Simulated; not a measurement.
# BeH2: a closer look at a trial structure, part 2 of 3

The task, for BeH2: see whether it has a gap, which orbitals make up the states near it and how charge is shared, locate the band edges and the effective masses and see how the gap depends on the functional.

DFT PBE, scalar-relativistic, plane waves, PAW. Earlier steps stand in the parts before.

**4. Levels beside the edges**

Contents of input.yaml:

```yaml
crystal:
  lattice:
    - [-4.0277034301, 4.0277034301, 3.4017006195]
    - [4.0277034301, -4.0277034301, 3.4017006195]
    - [4.0277034301, 4.0277034301, -3.4017006195]
  atoms:
    - { symbol: Be, position: [0.9960169204, 0.7966004474, 0.4227724947] }
    - { symbol: Be, position: [0.3738279526, 0.5732444257, 0.5772275053] }
    - { symbol: Be, position: [0.8494832092, 0.3096884815, 0.7807388309] }
    - { symbol: Be, position: [0.5289496506, 0.0687443783, 0.2192611691] }
    - { symbol: Be, position: [0.4267555743, 0.0039830796, 0.8005835269] }
    - { symbol: Be, position: [0.2033995526, 0.6261720474, 0.1994164731] }
    - { symbol: Be, position: [0.6903115185, 0.4710503494, 0.5397947277] }
    - { symbol: Be, position: [0.9312556217, 0.1505167908, 0.4602052723] }
    - { symbol: H, position: [0.1942930201, 0.9589164272, 0.6548831552] }
    - { symbol: H, position: [0.0410835728, 0.695966728, 0.2353765929] }
    - { symbol: H, position: [0.7681037779, 0.5792434136, 0.3917656942] }
    - { symbol: H, position: [0.9218807891, 0.9353151388, 0.3299962972] }
    - { symbol: H, position: [0.4605901351, 0.8057069799, 0.7646234071] }
    - { symbol: H, position: [0.3040332719, 0.5394098649, 0.3451168448] }
    - { symbol: H, position: [0.6053188415, 0.5918844918, 0.6700037028] }
    - { symbol: H, position: [0.1874777195, 0.3763380838, 0.6082343058] }
    - { symbol: H, position: [0.6236619162, 0.2318962221, 0.8111396357] }
    - { symbol: H, position: [0.0646848612, 0.3946811585, 0.9865656503] }
    - { symbol: H, position: [0.9061506968, 0.5194803377, 0.723993911] }
    - { symbol: H, position: [0.8178432142, 0.0938493032, 0.6133296409] }
    - { symbol: H, position: [0.4081155082, 0.0781192109, 0.0134343497] }
    - { symbol: H, position: [0.4207565864, 0.8125222805, 0.1888603643] }
    - { symbol: H, position: [0.4805196623, 0.2045135733, 0.3866703591] }
    - { symbol: H, position: [0.7954864267, 0.1821567858, 0.276006089] }
basis:
  ecutwfc: 420
kpoints:
  mp_grid: { grid: [6, 6, 6] }
hamiltonian:
  xc: pbe
scf:
  occupations: { method: gaussian, width: 0.02 }
output:
  forces: false
  stress: false
  eigenvalues: true
  eigenstates:
    kpoints:
      - [0.010417, -0.010417, 0.135417]
      - [-0.002403578, 0.002403578, 0.148237578]
      - [0.023237578, -0.023237578, 0.122596422]
      - [0.023237578, -0.023237578, 0.148237578]
      - [-0.002403578, 0.002403578, 0.122596422]
      - [0.021244949, 0.000410949, 0.124589051]
      - [-0.000410949, -0.021244949, 0.146244949]
      - [0.010417, -0.010417, 0.153548036]
      - [0.010417, -0.010417, 0.117285964]
      - [0.009007999, 0.006305034, 0.136826001]
      - [0.011826001, -0.027139034, 0.134007999]
      - [0.027139034, -0.011826001, 0.136826001]
      - [-0.006305034, -0.009007999, 0.134007999]
      - [0.016668519, -0.004165481, 0.143969409]
      - [0.004165481, -0.016668519, 0.126864591]
      - [0.0, 0.0, 0.0]
      - [-0.012820578, 0.012820578, 0.012820578]
      - [0.012820578, -0.012820578, -0.012820578]
      - [0.012820578, -0.012820578, 0.012820578]
      - [-0.012820578, 0.012820578, -0.012820578]
      - [0.010827949, 0.010827949, -0.010827949]
      - [-0.010827949, -0.010827949, 0.010827949]
      - [0.0, 0.0, 0.018131036]
      - [0.0, 0.0, -0.018131036]
      - [-0.001409001, 0.016722034, 0.001409001]
      - [0.001409001, -0.016722034, -0.001409001]
      - [0.016722034, -0.001409001, 0.001409001]
      - [-0.016722034, 0.001409001, -0.001409001]
      - [0.006251519, 0.006251519, 0.008552409]
      - [-0.006251519, -0.006251519, -0.008552409]
    e_range: [-7.476748, 7.476748]
checkpoint:
  read: start.run
  write: ck
  compress: false
  write_wavefunctions: false
  write_every: 100000
```

On the command line:

```console
$ dft run input.yaml --threads 1 --pin off --max-ram 2560MiB --backend cpu --events-out ev --progress --plain --runs-dir out
```

The log of the run:

```text
Warning: checkpoint.read: basis.xc_grid differs: saved 2, current 1 (points along each axis for each point of the dense box; where the key is left out runs that use forces, runs that use the stress, dielectric runs by a finite field, finite-displacement phonons, runs of phonons.displacement_patterns under a GGA or a meta-GGA, phonons by method: dfpt, dielectric runs by the response, runs on support functions, runs on PAW files under a meta-GGA or a hybrid on one, runs at kind: all_electron or under a hybrid on a GGA, runs under a text's formulas of a gradient, and runs on PAW files that evaluate rPW86 or Becke's exchange or LYP's correlation can take a finer level, which can go by the root key accuracy; a number is taken as typed: the saved number, typed, holds this deck to the state's level, where the deck is accepted there); the SCF iterates at this deck's level from the saved density; a trajectory continued from that state goes on on another energy surface; basis.xc_grid: 2, typed and accepted, keeps it on the saved one
Warning: RAYON_NUM_THREADS=1 ignored (pool sized by the plan → 1); use --threads N
Engine: dft, aarch64-unknown-linux-gnu
Pseudopotentials: kind: paw
Pseudopotential: Be, paw, valence charge 2, recommended cutoff 420 eV (normal), Be.paw
Pseudopotential: H, paw, valence charge 1, recommended cutoff 420 eV (normal), H.paw
Functional definition: PBE
  parameter kappa = 0.804
  parameter beta = 0.06672455060314922
  exchange = pbe_x(kappa = kappa, mu = beta*pi^2/3)
  correlation = pbe_c(beta = beta)
Crystal: 24 atoms, lattice volume = 220.735 Å³
Basis set: ecut = 420 eV, 4311 PW (Γ)
Bands: 40, of which v1, the nominal top of the filled ones, is band 16 counted from 1 (15 counted from 0)
Symmetry: 4 space group operations
Space group: I-4 (ITA 82), of the structure as read, at distance tolerance 6.0e-5 Å
k-points: 36 of 216 (time reversal used)
Non-local potential: Be, projectors of the file, l = 0: 2, l = 1: 2, l = 2: 1
Non-local potential: H, projectors of the file, l = 0: 2, l = 1: 1
PAW form: soft (Blöchl's): semilocal exchange-correlation on the pseudo side does not see the compensation charge
PAW one-centre angular grid: Be, 110 points (default); XC on 64 Gauss nodes
PAW one-centre angular grid: H, 110 points (default); XC on 64 Gauss nodes
Initial density: read from a saved state, or passed on in memory by an earlier SCF of this step, an earlier step, the calling program or the single point that the run made first
Initial wavefunctions: pseudopotential atomic-orbital guess
Functional: x = pbe(κ = 0.804, μ = 0.2195149727645171), c = pbe(β = 0.06672455060314922)
iter 1 solved again at ethr=2.34e-7 eV; its pass at ethr=3.10e-3 eV (dr2=7.48e-5 eV) is discarded
SCF iter   1: F=—  HF=-997.101414 eV  |F-HF|=—  |Δ(HF+E_count)|=         —  Δρ=2.27e-6  dr2=7.66e-9  ethr=2.34e-7  ⟨swp⟩=4.7  Hψ=12380  notcnv=0
eigensolver tolerance schedule: the retry pair's looser diagonalisation over-reported the residual by 9754.51 of it (diagonalisation noise at 2.78 of the residual, at the tolerance the schedule requests for it); recorded, not acted on — ethr = c·dr2/N_el stays at c = 1.0e-1
preconditioner: auto → Resta (q_TF=auto, 1.977 Å⁻¹)  ε∞=2.5  [insulator: Δε(μ)=5.978 eV  Ē_g=11.590 eV  σ=0.020 eV  W_gap=1.00  n_scr=34 (ndim 8)  ℏωp=14.1 eV  f_vac=0.073  D(μ)=0.00/eV (n_scr^D=0)  ε∞_Penn≈2.5]
SCF iter   2: F=-997.101414 eV  HF=-997.101414 eV  |F-HF|=6.58e-9  |Δ(HF+E_count)|=   4.56e-8  Δρ=1.26e-6  dr2=2.52e-9  ethr=2.40e-11  ⟨swp⟩=6.8  Hψ=5026  notcnv=0
SCF 1 converged in 2 iterations: F = -997.101414 eV  dr2 = 2.52e-9
NSCF: frozen V_eff on 30 k-points
SCF converged after 2 iterations
Free energy (F): -997.101414 eV
Harris-Foulkes:  -997.101414 eV  (|F-HF|=6.58e-9)
Internal energy: -997.101414 eV  (E = F + TS)
E sigma→0 (E₀):  -997.101414 eV
Fermi energy:    0.363898 eV
--- Per-component energies (eV) ---
  E_band       = -149.252081
  E_kinetic    = 381.266371
  E_local      = -518.127100  (includes V_loc(G=0)·N_el)
  E_nonlocal   = 62.940181
  E_hartree    = 147.038479
  E_xc         = -298.327088
  E_vxc        = -346.591449  (∫ρ·V_xc dr)
  E_paw        = -485.660406  (= ΣΔE_a)
  E_vpaw       = -22.795523  (= ΣTr[D̂ρ^β])
  E_aug_tail   = -0.021713  (compensation charges beyond the density's cutoff)
  E_ewald      = -286.210138
  E_smearing   = -0.000000  (= −TS)
  E_closure    = -0.000000  (closes the sum)
  Σ components = -997.101414   (vs F -997.101414, Δ=0.00e0)
--- Band table (eV; the first three rows and the last of 36) ---
  k-point 0: bands = ["-8.6588", "-5.9610", "-5.9168", "-5.9168", "-5.7710", "-5.5618", "-5.5618", "-4.2810", "-4.0608", "-4.0551", "-4.0551", "-3.8144", "-3.4978", "-2.6686", "-2.6458", "-2.6458", "3.3531", "4.3873", "4.4953", "4.4953", "4.5107", "5.0352", "6.0951", "6.2236", "6.2874", "6.4413", "6.4413", "6.9229", "6.9229", "7.6223", "7.6223", "7.8265", "7.9640", "8.0869", "8.0869", "8.6553", "9.1853", "9.7468", "9.9931", "10.1748"]
  k-point 1: bands = ["-8.5813", "-6.4283", "-6.2422", "-5.7883", "-5.7306", "-5.4164", "-5.2061", "-4.3114", "-4.0951", "-3.9588", "-3.8416", "-3.6634", "-3.6088", "-2.7707", "-2.7502", "-2.6254", "3.4708", "4.1717", "4.3911", "4.5380", "4.5807", "5.2664", "5.8385", "6.0080", "6.2195", "6.4909", "6.6219", "6.7764", "6.9732", "7.1476", "7.5518", "7.8152", "7.9887", "8.1236", "8.5972", "8.6607", "9.2065", "9.7822", "9.9854", "10.3544"]
  k-point 2: bands = ["-8.3743", "-7.0210", "-6.4735", "-5.8350", "-5.6278", "-5.3734", "-4.6638", "-4.2584", "-4.1302", "-3.9498", "-3.6584", "-3.5539", "-3.3628", "-3.0683", "-2.8549", "-2.6944", "3.7227", "3.8753", "4.3380", "4.5182", "4.9439", "5.2107", "5.5497", "5.7455", "6.0334", "6.4012", "6.4661", "6.5541", "6.9930", "7.1575", "7.4951", "7.9042", "8.0729", "8.3187", "8.4986", "8.6447", "9.3678", "10.1515", "10.4164", "10.4479"]
  k-point 35: bands = ["-7.6364", "-7.1570", "-7.1570", "-6.9071", "-5.5803", "-5.0703", "-4.3945", "-4.3945", "-4.1289", "-3.4272", "-3.3078", "-3.3078", "-3.1720", "-3.0282", "-2.8264", "-2.8264", "3.8719", "3.9306", "4.3353", "4.6882", "4.6882", "5.0888", "5.2522", "5.2522", "5.5899", "5.8917", "6.3369", "6.6492", "6.6492", "7.3204", "7.4160", "7.4160", "7.5068", "8.6450", "9.0142", "9.1172", "9.1172", "9.2289", "9.8155", "9.8155"]
```

It took 47 s on 1 thread of Arm Neoverse V2, shared host; peak memory 0.5 GiB.

The search puts the valence top at k = (0.010, -0.010, 0.135) and the conduction bottom at (0.000, 0.000, 0.000), 5.98 eV apart.

Effective masses from the curvature, by central differences over 0.02 1/Å, in electron masses along Cartesian directions (n/a: flat, of the wrong sign, or not an extremum):

| carrier | band | x | y | z | [110] | [101] | [011] | [111] |
| --- | --- | --- | --- | --- | --- | --- | --- | --- |
| hole | 16 | 1.81 | 2.28 | 2.73 | 2.62 | 2.17 | 2.50 | 2.66 |
| electron | 17 | 1.02 | 1.02 | 2.39 | 1.02 | 1.43 | 1.43 | 1.26 |

[end of part 2 of 3]
